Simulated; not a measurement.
# SrO (rocksalt type): maximally localised Wannier functions, part 3 of 3

Aim: build maximally localised Wannier functions for SrO (rocksalt type) from several sets of trial orbitals, and check spreads and centres, and how well the models interpolate the bands. The runs, in order: PBE, anion s p, 6×6×6; PBE, anion s p, 4×4×4; PBE, anion s p, 8×8×8; PBE, anion p, 6×6×6; PBE, cation s and anion p, disentangled, 6×6×6; r2SCAN, anion s p, 6×6×6; r2SCAN, cation s and anion p, disentangled, 6×6×6; r2SCAN, anion p, 6×6×6; HSE06, anion s p, 6×6×6; HSE06, cation s and anion p, disentangled, 6×6×6 (level, trial orbitals, Wannier mesh).

Plane waves, PAW. Earlier steps stand in the parts before.

### 8 r2SCAN, cation s and anion p, disentangled, 6×6×6

input.yaml reads:

```yaml
crystal:
  lattice:
    - [0.0, 2.5798923266, 2.5798923266]
    - [2.5798923266, 0.0, 2.5798923266]
    - [2.5798923266, 2.5798923266, 0.0]
  atoms:
    - { symbol: Sr, position: [0.0, 0.0, 0.0] }
    - { symbol: O, position: [0.5, 0.5, 0.5] }
kpoints:
  mp_grid: { grid: [6, 6, 6] }
  band_path:
    path:
      - [[0.0, 0.0, 0.0], [0.5, -3.258804149253e-34, 0.5], [0.625, 0.25, 0.625]]
      - [[0.375, 0.375, 0.75], [0.0, 0.0, 0.0], [0.5, 0.5, 0.5], [0.5, 0.25, 0.75], [0.5, -3.258804149253e-34, 0.5]]
    npoints: 10
hamiltonian:
  xc: r2scan
scf:
  occupations: { method: fixed }
  n_extra_bands: 6
output:
  forces: false
  stress: false
  eigenvalues: true
  wannier:
    kmesh: [6, 6, 6]
    projections: [{ species: Sr, l: s, shell: 5 }, { species: O, l: p, shell: 2 }]
    minimise: true
    write_hr: true
    conv_tol: 1.0e-08
    max_iter: 3000
    disentanglement: { window: [-2.5, 23.29], frozen_window: [0.5, 12.09] }
  write_density: true
  write_potential: true
  elf: true
  volumetric_format: npy
```

Started as:

```sh
$ dft run input.yaml --threads 4 --pin off --max-ram 3686MiB --backend cpu --events-out ev --progress --plain --runs-dir out
```

Log, shortened:

```text
Warning: RAYON_NUM_THREADS=4 ignored (pool sized by the plan → 4); use --threads N
scf.n_extra_bands = 6 over 8 filled bands (N_el = 16.0): the run solves 14 bands
[...]
Pseudopotentials: kind: paw
Pseudopotential: Sr, paw, valence charge 10, recommended cutoff 500 eV (meta_gga), Sr.paw
Pseudopotential: O, paw, valence charge 6, recommended cutoff 500 eV (meta_gga), O.paw
Functional definition: r2SCAN
[...]
Crystal: 2 atoms, lattice volume = 34.343 Å³
[...]
SCF converged after 7 iterations
Free energy (F): -4127.055255 eV
[...]
E sigma→0 (E₀):  -4127.055255 eV
Fermi energy:    7.495361 eV
[...]
--- Band table (eV; the first three rows and the last of 16) ---
  k-point 0: bands = ["-25.8805", "-8.4988", "-6.9117", "-6.9117", "-6.9117", "7.4954", "7.4954", "7.4954", "12.0850", "14.3103", "14.3103", "14.3103", "16.6279", "16.6279"]
[...]
Wannier search: line search 1 of at most 3000: gauge-dependent spread (as the search counts it) 0.1469495 Å², largest recent change 1.1e-1 Å² and fall left 1.3e-4 Å² against conv_tol 1.0e-8 Å², 0 stops escaped
```

Run time: 3 s. Hardware: 4 threads of Arm Neoverse V1, shared host; peak memory 0.42 GiB.

The windows are typed on the program's own energy scale, on which the last band filled by count tops at 7.50 eV.

The head of wannier.spreads.toml:

```toml
omega_i_ang2 = 7.416874644210125
omega_d_ang2 = 0.017199655617717254
omega_od_ang2 = 0.12240512932086005
omega_total_ang2 = 7.556479429148703
least_projectability = -2.5248358091756185e-17
b_vectors_match_mmn = true
n_iter = 28
converged = true
rejected_fitted_steps = 1
dis_converged = true
dis_n_iter = 40
dis_n_moved = 1
dis_level_miss = 0.013719202762678673
```

The functions (centres in Å, on-site energies from the top of the filled bands):

```csv
n,x,y,z,spread (Å²),on-site (eV),nearest atoms,distance (Å)
1,-1.290,-1.290,-1.290,3.941,5.827,8 atoms,2.23
2,2.595,2.595,2.550,1.205,-0.579,O2,0.04
3,2.550,2.595,2.595,1.205,-0.579,O2,0.04
4,2.595,2.550,2.595,1.205,-0.579,O2,0.04
```

Along the path each interpolated band stays within 0.03, 0.02, 0.03, 0.80 eV of the nearest computed level, from the lowest band up; bands outside the frozen window needn't match, and between the mesh's points a coarse mesh lets the others stray too.

The least projectability is 0.00: some state is hardly reached by the trial orbitals.

### 9 r2SCAN, anion p, 6×6×6

input.yaml, as its differences from that of step 8:

```diff
@@ -26,3 +26,3 @@
     kmesh: [6, 6, 6]
-    projections: [{ species: Sr, l: s, shell: 5 }, { species: O, l: p, shell: 2 }]
+    projections: [{ species: O, l: p, shell: 2 }]
     minimise: true
@@ -31,6 +31 @@
     max_iter: 3000
-    disentanglement: { window: [-2.5, 23.29], frozen_window: [0.5, 12.09] }
-  write_density: true
-  write_potential: true
-  elf: true
-  volumetric_format: npy
```

Started as:

```sh
$ dft run input.yaml --threads 4 --pin off --max-ram 3686MiB --backend cpu --events-out ev --progress --plain --runs-dir out
```

Log, shortened:

```text
Warning: RAYON_NUM_THREADS=4 ignored (pool sized by the plan → 4); use --threads N
scf.n_extra_bands = 6 over 8 filled bands (N_el = 16.0): the run solves 14 bands
[...]
[... 4 set-up lines as earlier in the session ...]
[...]
Crystal: 2 atoms, lattice volume = 34.343 Å³
[...]
Free energy (F): -4127.055255 eV
[...]
E sigma→0 (E₀):  -4127.055255 eV
Fermi energy:    7.495361 eV
[...]
--- Band table (eV; the first three rows and the last of 16) ---
  k-point 0: bands = ["-25.8805", "-8.4988", "-6.9117", "-6.9117", "-6.9117", "7.4954", "7.4954", "7.4954", "12.0850", "14.3103", "14.3103", "14.3103", "16.6279", "16.6279"]
[...]
Wannier search: line search 1 of at most 3000: gauge-dependent spread (as the search counts it) 0.0147139 Å², largest recent change 5.7e-6 Å² and fall left 6.2e-11 Å² against conv_tol 1.0e-8 Å², 0 stops escaped
```

Run time: 1.4 s. Hardware: 4 threads of Arm Neoverse V1, shared host; peak memory 0.34 GiB.

wannier.win names the bands that the functions span: 6-8 (counted from 1; 8 are filled).

The head of wannier.spreads.toml:

```toml
omega_i_ang2 = 3.8378386717743673
omega_d_ang2 = 0.0000000000000000000004487532302630166
omega_od_ang2 = 0.012181499508177934
omega_total_ang2 = 3.8500201712825453
least_projectability = 0.8927292647536833
b_vectors_match_mmn = true
n_iter = 23
converged = true
rejected_fitted_steps = 0
```

The functions (centres in Å, on-site energies from the top of the filled bands):

```csv
n,x,y,z,spread (Å²),on-site (eV),nearest atoms,distance (Å)
1,2.580,2.580,2.580,1.283,-0.800,O2,0.00
2,2.580,2.580,2.580,1.283,-0.800,O2,0.00
3,2.580,2.580,2.580,1.283,-0.800,O2,0.00
```

Along the path each interpolated band stays within 0.01, 0.00, 0.01 eV of the nearest computed level, from the lowest band up.

### 10 HSE06, anion s p, 6×6×6

input.yaml reads:

```yaml
crystal:
  lattice:
    - [0.0, 2.5798923266, 2.5798923266]
    - [2.5798923266, 0.0, 2.5798923266]
    - [2.5798923266, 2.5798923266, 0.0]
  atoms:
    - { symbol: Sr, position: [0.0, 0.0, 0.0] }
    - { symbol: O, position: [0.5, 0.5, 0.5] }
kpoints:
  mp_grid: { grid: [6, 6, 6] }
  band_path:
    path:
      - [0.0, 0.0, 0.0]
      - [0.5, 0.0, 0.5]
      - [0.625, 0.25, 0.625]
      - [0.375, 0.375, 0.75]
      - [0.5, 0.5, 0.5]
      - [0.5, 0.25, 0.75]
      - [0.0, 0.5, 0.5]
    npoints: 1
hamiltonian:
  xc: hse06
scf:
  occupations: { method: fixed }
  n_extra_bands: 6
output:
  forces: false
  stress: false
  eigenvalues: true
  wannier:
    kmesh: [6, 6, 6]
    projections: [{ species: O, l: s, shell: 2 }, { species: O, l: p, shell: 2 }]
    minimise: true
    write_hr: true
    conv_tol: 1.0e-08
    max_iter: 3000
```

Started as:

```sh
$ dft run input.yaml --threads 4 --pin off --max-ram 3686MiB --backend cpu --events-out ev --progress --plain --runs-dir out
```

Log, shortened:

```text
Warning: RAYON_NUM_THREADS=4 ignored (pool sized by the plan → 4); use --threads N
scf.n_extra_bands = 6 over 8 filled bands (N_el = 16.0): the run solves 14 bands
[...]
[... 3 set-up lines as earlier in the session ...]
Functional definition: HSE06
[...]
Free energy (F): -4116.975439 eV
Frozen-core exchange: fock
[...]
E sigma→0 (E₀):  -4116.975439 eV
Fermi energy:    6.757961 eV
[...]
--- Band table (eV; the first three rows and the last of 16) ---
  k-point 0: bands = ["-27.4775", "-9.7632", "-7.8508", "-7.8508", "-7.8508", "6.7580", "6.7580", "6.7580", "12.1707", "14.6577", "14.6577", "14.6577", "16.8937", "16.8937"]
[...]
Wannier search: line search 1 of at most 3000: gauge-dependent spread (as the search counts it) 0.4188410 Å², largest recent change 1.6e-2 Å² and fall left 2.5e-6 Å² against conv_tol 1.0e-8 Å², 0 stops escaped
```

It took 27 s on 4 threads of Arm Neoverse V1, shared host; peak memory 0.88 GiB.

wannier.win names the bands that the functions span: 2, 6-8 (counted from 1; 8 are filled).

The head of wannier.spreads.toml:

```toml
omega_i_ang2 = 5.71630712471017
omega_d_ang2 = 0.0023094470106147114
omega_od_ang2 = 0.23979872104445177
omega_total_ang2 = 5.9584152927652365
least_projectability = 0.5362961727625191
b_vectors_match_mmn = true
n_iter = 34
converged = true
rejected_fitted_steps = 2
```

The functions (centres in Å, on-site energies from the top of the filled bands):

```csv
n,x,y,z,spread (Å²),on-site (eV),nearest atoms,distance (Å)
1,2.446,2.714,2.714,1.490,-4.960,O2,0.23
2,2.714,2.446,2.714,1.490,-4.960,O2,0.23
3,2.446,2.446,2.446,1.490,-4.960,O2,0.23
4,2.714,2.714,2.446,1.490,-4.960,O2,0.23
```

### 11 HSE06, cation s and anion p, disentangled, 6×6×6

input.yaml, as its differences from that of step 10:

```diff
@@ -31,3 +31,3 @@
     kmesh: [6, 6, 6]
-    projections: [{ species: O, l: s, shell: 2 }, { species: O, l: p, shell: 2 }]
+    projections: [{ species: Sr, l: s, shell: 5 }, { species: O, l: p, shell: 2 }]
     minimise: true
@@ -36 +36,2 @@
     max_iter: 3000
+    disentanglement: { window: [-3.24, 23.55], frozen_window: [-0.24, 12.35] }
```

Started as:

```sh
$ dft run input.yaml --threads 4 --pin off --max-ram 3686MiB --backend cpu --events-out ev --progress --plain --runs-dir out
```

Log, shortened:

```text
Warning: RAYON_NUM_THREADS=4 ignored (pool sized by the plan → 4); use --threads N
scf.n_extra_bands = 6 over 8 filled bands (N_el = 16.0): the run solves 14 bands
[...]
[... 4 set-up lines as earlier in the session ...]
[...]
Free energy (F): -4116.975439 eV
Frozen-core exchange: fock
[...]
E sigma→0 (E₀):  -4116.975439 eV
Fermi energy:    6.757961 eV
[...]
--- Band table (eV; the first three rows and the last of 16) ---
  k-point 0: bands = ["-27.4775", "-9.7632", "-7.8508", "-7.8508", "-7.8508", "6.7580", "6.7580", "6.7580", "12.1707", "14.6577", "14.6577", "14.6577", "16.8937", "16.8937"]
[...]
Wannier search: line search 1 of at most 3000: gauge-dependent spread (as the search counts it) 0.1342681 Å², largest recent change 1.1e-1 Å² and fall left 1.1e-4 Å² against conv_tol 1.0e-8 Å², 0 stops escaped
```

Run time: 43 s. Hardware: 4 threads of Arm Neoverse V1, shared host; peak memory 0.88 GiB.

The windows are typed on the program's own energy scale, on which the last band filled by count tops at 6.76 eV.

The head of wannier.spreads.toml:

```toml
omega_i_ang2 = 7.366159740285909
omega_d_ang2 = 0.014794807564167992
omega_od_ang2 = 0.1124893322158239
omega_total_ang2 = 7.4934438800659
least_projectability = -1.845176572298768e-17
b_vectors_match_mmn = true
n_iter = 29
converged = true
rejected_fitted_steps = 1
dis_converged = true
dis_n_iter = 40
dis_n_moved = 1
dis_level_miss = 0.013092162686454804
```

The functions (centres in Å, on-site energies from the top of the filled bands):

```csv
n,x,y,z,spread (Å²),on-site (eV),nearest atoms,distance (Å)
1,-1.290,-1.290,-1.290,3.897,6.765,8 atoms,2.23
2,2.594,2.594,2.551,1.199,-0.618,O2,0.04
3,2.551,2.594,2.594,1.199,-0.618,O2,0.04
4,2.594,2.551,2.594,1.199,-0.618,O2,0.04
```

The least projectability is 0.00: some state is hardly reached by the trial orbitals.

### 12 All runs side by side

```csv
run,functions,total spread (Å²),invariant part (Å²),mean spread (Å²),largest miss of a band (eV),time
"PBE, anion s p, 6×6×6",4,7.186,6.932,1.796,0.12,0.84 s
"PBE, anion s p, 4×4×4",4,6.447,6.175,1.612,0.17,0.64 s
"PBE, anion s p, 8×8×8",4,7.515,7.278,1.879,0.09,1.2 s
"PBE, anion p, 6×6×6",3,4.000,3.986,1.333,0.01,0.75 s
"PBE, cation s and anion p, disentangled, 6×6×6",4,7.765,7.611,1.941,0.76,1.9 s
"r2SCAN, anion s p, 6×6×6",4,6.237,5.994,1.559,0.03,1.5 s
"r2SCAN, cation s and anion p, disentangled, 6×6×6",4,7.556,7.417,1.889,0.80,3 s
"r2SCAN, anion p, 6×6×6",3,3.850,3.838,1.283,0.01,1.4 s
"HSE06, anion s p, 6×6×6",4,5.958,5.716,1.490,not checked,27 s
"HSE06, cation s and anion p, disentangled, 6×6×6",4,7.493,7.366,1.873,not checked,43 s
```

### 13 Results

What follows sums up all 3 parts.

```
                                                       quantity                         value
                            total spread, PBE, anion s p, 6×6×6      7.19 Å² over 4 functions
                            total spread, PBE, anion s p, 4×4×4      6.45 Å² over 4 functions
                            total spread, PBE, anion s p, 8×8×8      7.51 Å² over 4 functions
                              total spread, PBE, anion p, 6×6×6      4.00 Å² over 3 functions
   total spread, PBE, cation s and anion p, disentangled, 6×6×6      7.76 Å² over 4 functions
                         total spread, r2SCAN, anion s p, 6×6×6      6.24 Å² over 4 functions
total spread, r2SCAN, cation s and anion p, disentangled, 6×6×6      7.56 Å² over 4 functions
                           total spread, r2SCAN, anion p, 6×6×6      3.85 Å² over 3 functions
                          total spread, HSE06, anion s p, 6×6×6      5.96 Å² over 4 functions
 total spread, HSE06, cation s and anion p, disentangled, 6×6×6      7.49 Å² over 4 functions
                                       centres of the first set  0.20 Å from the nearest atom
```

What this shows: With PBE, anion s p, 6×6×6 the 4 functions move off the atoms, with a mean spread of 1.80 Å²; 96 % of the total is gauge invariant. The total spread goes from 6.45 Å² on 4×4×4 to 7.51 Å² on 8×8×8: finite differences in k understate it on coarse meshes, while the largest miss of a band goes from 0.17 to 0.09 eV. On one set and mesh the functional gives 7.19 (PBE), 6.24 (r2SCAN), 5.96 (HSE06) Å². The disentangled models miss some band by up to 0.8 eV, which may lie outside their frozen windows.
